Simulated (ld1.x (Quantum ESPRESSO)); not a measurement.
# A TM potential for Ir, from input to tests

Task: generate the file, and judge it by its errors in other configurations, its logarithmic derivatives, its ghosts and its cutoff.

Method: ld1.x (Quantum ESPRESSO) 7.5, LDA (PW92), scalar-relativistic.

## Step 1: Settings

The settings as typed:

```
element                 : iridium (Ir, Z = 77)
type                    : norm-conserving Troullier–Martins (Kleinman–Bylander form)
frozen core             : [Kr] 4d10 4f14 5s2
valence charge          : 15
reference configuration : 5p6 5d7 6s2 6p0
partial waves           : 6s (bound): rc 2.40 bohr; 5d (bound): rc 1.95 bohr; 5f channel at -0.15 Ry: rc 1.85 bohr; 5p (bound): rc 1.65 bohr
local potential         : the p channel
core correction         : not asked for
```

The outer shells as boxes (Hund's rule for the drawing; the calculation is spin-unpolarised):

```
[Kr] core
4d [↑↓][↑↓][↑↓][↑↓][↑↓]
4f [↑↓][↑↓][↑↓][↑↓][↑↓][↑↓][↑↓]
5s [↑↓]
5p [↑↓][↑↓][↑↓]
5d [↑↓][↑↓][↑ ][↑ ][↑ ]
6s [↑↓]
6p [  ][  ][  ]
```

An earlier all-electron run gives the scale for the radii.

All-electron outer shells of the reference configuration (LDA (PW92), scalar-relativistic, ld1.x):

| shell | level (eV) | outermost node (bohr) | outermost maximum (bohr) |
| --- | --- | --- | --- |
| 5s | -98.30 | 0.50 | 0.89 |
| 4f | -62.54 | – | 0.39 |
| 5p | -54.92 | 0.54 | 1.01 |
| 5d | -7.36 | 0.59 | 1.31 |
| 6s | -6.58 | 1.17 | 2.38 |
| 6p | -1.35 | 1.39 | 3.43 |

## Step 2: Generation

File Ir.in:

```
 &input
   title='Ir', zed=77., rel=1, dft='PW', iswitch=3,
   config='[Xe] 4f14 5d7 5f-2 6s2 6p0',
   nld=4, rlderiv=2.60, eminld=-6.0, emaxld=5.0, deld=0.02
 /
 &inputp
   pseudotype=2, tm=.true., lloc=1,
   nlcc=.false.,
   file_pseudopw='Ir.UPF', file_wfcaegen='ae.wfc', file_wfcncgen='nc.wfc', file_beta='beta', file_chi='chi'
 /
4
6S  1  0   2.00   0.00  2.40  2.40  0.0
5D  3  2   7.00   0.00  1.95  1.95  0.0
5F  4  3  -2.00  -0.15  1.85  1.85  0.0
5P  2  1   6.00   0.00  1.65  1.65  0.0
 &test
   configts(1)='5p6 5d7 6s2 6p0'
 /
```

Run with:

```bash
$ ld1.x < Ir.in > Ir.out
```

The output, Ir.out (without the banner and most projector matrices):

```text
     Program LD1 v.7.5
     --------------------------- All-electron run ----------------------------

     Ir
     scalar relativistic calculation

     atomic number is 77.00
     dft =PW   lsd =0 sic =0 latt =0  beta=0.20 tr2=1.0E-14
     Exchange-correlation= PW
                           (   1   4   0   0   0   0   0)
     mesh =1277 r(mesh) = 100.10249 a.u. xmin = -7.00 dx = 0.01250
     1 Ry =  13.60569312 eV, c = 137.03599908

     n l     nl                  e(Ry)          e(Ha)          e(eV)
     1 0     1S 1( 2.00)     -5591.5124     -2795.7562    -76076.4021
     2 0     2S 1( 2.00)      -978.2355      -489.1177    -13309.5718
     2 1     2P 1( 6.00)      -850.1016      -425.0508    -11566.2216
     3 0     3S 1( 2.00)      -228.7718      -114.3859     -3112.5995
     3 1     3P 1( 6.00)      -191.3141       -95.6570     -2602.9609
     4 0     4S 1( 2.00)       -48.7543       -24.3771      -663.3359
     4 1     4P 1( 6.00)       -36.4659       -18.2330      -496.1443
     3 2     3D 1(10.00)      -150.0329       -75.0164     -2041.3010
     5 0     5S 1( 2.00)        -7.2248        -3.6124       -98.2977
     5 1     5P 1( 6.00)        -4.0369        -2.0184       -54.9245
     4 2     4D 1(10.00)       -21.3783       -10.6892      -290.8667
     4 3     4F 1(14.00)        -4.5965        -2.2983       -62.5389
     5 2     5D 1( 7.00)        -0.5406        -0.2703        -7.3556
     6 0     6S 1( 2.00)        -0.4839        -0.2420        -6.5842
     6 1     6P 1( 0.00)        -0.0989        -0.0495        -1.3462

     final scf error:  6.0E-15 reached in  28 iterations

     Etot =  -35634.989436 Ry,  -17817.494718 Ha, -484838.730706 eV

     Ekin =   39618.091542 Ry,   19809.045771 Ha,  539031.595642 eV
     Encl =  -88452.404794 Ry,  -44226.202397 Ha,-1203456.275620 eV
     Eh   =   13871.341209 Ry,    6935.670605 Ha,  188729.211698 eV
     Exc  =    -672.017393 Ry,    -336.008697 Ha,   -9143.262425 eV

     normalization and overlap integrals

     s(1S/1S) =  1.000000  <r> =   0.0174  <r2> =    0.0004  r(max) =   0.0108
     s(2S/2S) =  1.000000  <r> =   0.0736  <r2> =    0.0064  r(max) =   0.0620
     s(2P/2P) =  1.000000  <r> =   0.0663  <r2> =    0.0054  r(max) =   0.0514
     s(3S/3S) =  1.000000  <r> =   0.1906  <r2> =    0.0415  r(max) =   0.1749
     s(3P/3P) =  1.000000  <r> =   0.1914  <r2> =    0.0425  r(max) =   0.1749
     s(4S/4S) =  1.000000  <r> =   0.4236  <r2> =    0.2025  r(max) =   0.3990
     s(4P/4P) =  1.000000  <r> =   0.4508  <r2> =    0.2311  r(max) =   0.4195
     s(3D/3D) =  1.000000  <r> =   0.1733  <r2> =    0.0352  r(max) =   0.1414
     s(5S/5S) =  1.000000  <r> =   0.9766  <r2> =    1.0710  r(max) =   0.8880
     s(5P/5P) =  1.000000  <r> =   1.1329  <r2> =    1.4540  r(max) =   1.0062
     s(4D/4D) =  1.000000  <r> =   0.4787  <r2> =    0.2651  r(max) =   0.4247
     s(4F/4F) =  1.000000  <r> =   0.5352  <r2> =    0.3510  r(max) =   0.3940
     s(5D/5D) =  1.000000  <r> =   1.7208  <r2> =    3.5710  r(max) =   1.3083
     s(6S/6S) =  1.000000  <r> =   2.8821  <r2> =    9.5138  r(max) =   2.3838
     s(6P/6P) =  1.000000  <r> =   4.4705  <r2> =   23.6944  r(max) =   3.4253

     ------------------------ End of All-electron run ------------------------

     --------------------- Generating NC pseudopotential ---------------------

      Generating local pot.: lloc=1, matching radius rcloc =   1.6500

      Wfc   6S  rcut= 2.414  Using Troullier-Martins method

      Wfc   5D  rcut= 1.927  Using Troullier-Martins method

      Wfc   5F  rcut= 1.833  Using Troullier-Martins method

     ------------------- End of pseudopotential generation -------------------

     [... the all-electron block is printed once more ...]


     Computing logarithmic derivative in   2.58562
     Computing logarithmic derivative in   2.58562
     Computing the partial wave expansion
     R is outside the sphere for l=    0 j= 0.00
       no projector for channel:   1
     R is outside the sphere for l=    2 j= 0.00
     R is outside the sphere for l=    3 j= 0.00

     ---------------------- Testing the pseudopotential ----------------------

     Ir
     scalar relativistic calculation

     atomic number is 77.00   valence charge is 15.00
     dft =PW   lsd =0 sic =0 latt =0  beta=0.20 tr2=1.0E-14
     mesh =1277 r(mesh) = 100.10249 xmin = -7.00 dx = 0.01250

     n l     nl             e AE (Ry)        e PS (Ry)    De AE-PS (Ry)
     2 1     5P   1( 6.00)       -4.03688       -4.03688        0.00000
     3 2     5D   1( 7.00)       -0.54062       -0.54063        0.00000
     1 0     6S   1( 2.00)       -0.48393       -0.48393        0.00000
     3 1     6P   1( 0.00)       -0.09895       -0.10874        0.00979  !

     eps = 8.6E-15  iter = 27

     Etot =  -35634.989436 Ry,  -17817.494718 Ha, -484838.730706 eV
     Etotps =  -151.682983 Ry,     -75.841491 Ha,   -2063.752118 eV

     Ekin =      57.371297 Ry,      28.685648 Ha,     780.576260 eV
     Encl =    -322.547546 Ry,    -161.273773 Ha,   -4388.482929 eV
     Ehrt =     127.757922 Ry,      63.878961 Ha,    1738.235083 eV
     Ecxc =     -16.228981 Ry,      -8.114491 Ha,    -220.806541 eV
     Epseu=       1.964325 Ry,       0.982163 Ha,      26.726008 eV

     ---------------------- End of pseudopotential test ----------------------
```

Run time: 3.4 s. Hardware: 1 thread of Intel Xeon Platinum 8375C at 2.90GHz, shared host. This counts the later configuration tests of the new file too.

All-electron and pseudo partial waves u(r) = r·R(r), from the program's wave files:

| r (bohr) | 5d AE | 5d PS | 6s AE | 6s PS |
| --- | --- | --- | --- | --- |
| 0.120 | 0.2541 | 0.0035 | -0.1218 | 0.0111 |
| 0.240 | -0.1610 | 0.0269 | 0.0757 | 0.0230 |
| 0.360 | -0.3891 | 0.0844 | 0.1917 | 0.0364 |
| 0.480 | -0.2506 | 0.1800 | 0.0097 | 0.0521 |
| 0.600 | 0.0324 | 0.3064 | -0.1986 | 0.0712 |
| 0.720 | 0.3127 | 0.4474 | -0.3057 | 0.0947 |
| 0.840 | 0.5338 | 0.5830 | -0.3030 | 0.1237 |
| 0.960 | 0.6858 | 0.6956 | -0.2230 | 0.1592 |
| 1.080 | 0.7768 | 0.7745 | -0.1012 | 0.2020 |
| 1.200 | 0.8207 | 0.8176 | 0.0352 | 0.2523 |
| 1.320 | 0.8302 | 0.8289 | 0.1686 | 0.3092 |
| 1.440 | 0.8164 | 0.8162 | 0.2892 | 0.3709 |
| 1.560 | 0.7874 | 0.7874 | 0.3926 | 0.4341 |
| 1.680 | 0.7490 | 0.7490 | 0.4772 | 0.4950 |
| 1.800 | 0.7055 | 0.7055 | 0.5436 | 0.5497 |
| 1.920 | 0.6597 | 0.6597 | 0.5936 | 0.5950 |
| 2.040 | 0.6136 | 0.6136 | 0.6289 | 0.6290 |
| 2.160 | 0.5685 | 0.5685 | 0.6516 | 0.6516 |
| 2.280 | 0.5251 | 0.5251 | 0.6637 | 0.6637 |
| 2.400 | 0.4839 | 0.4839 | 0.6670 | 0.6670 |
| 2.520 | 0.4451 | 0.4451 | 0.6632 | 0.6632 |
| 2.640 | 0.4088 | 0.4088 | 0.6535 | 0.6535 |
| 2.760 | 0.3751 | 0.3751 | 0.6393 | 0.6393 |
| 2.880 | 0.3439 | 0.3439 | 0.6215 | 0.6215 |
| 3.000 | 0.3151 | 0.3151 | 0.6010 | 0.6010 |
| 3.120 | 0.2885 | 0.2885 | 0.5786 | 0.5786 |

(Part 1 of 2 ends here.)
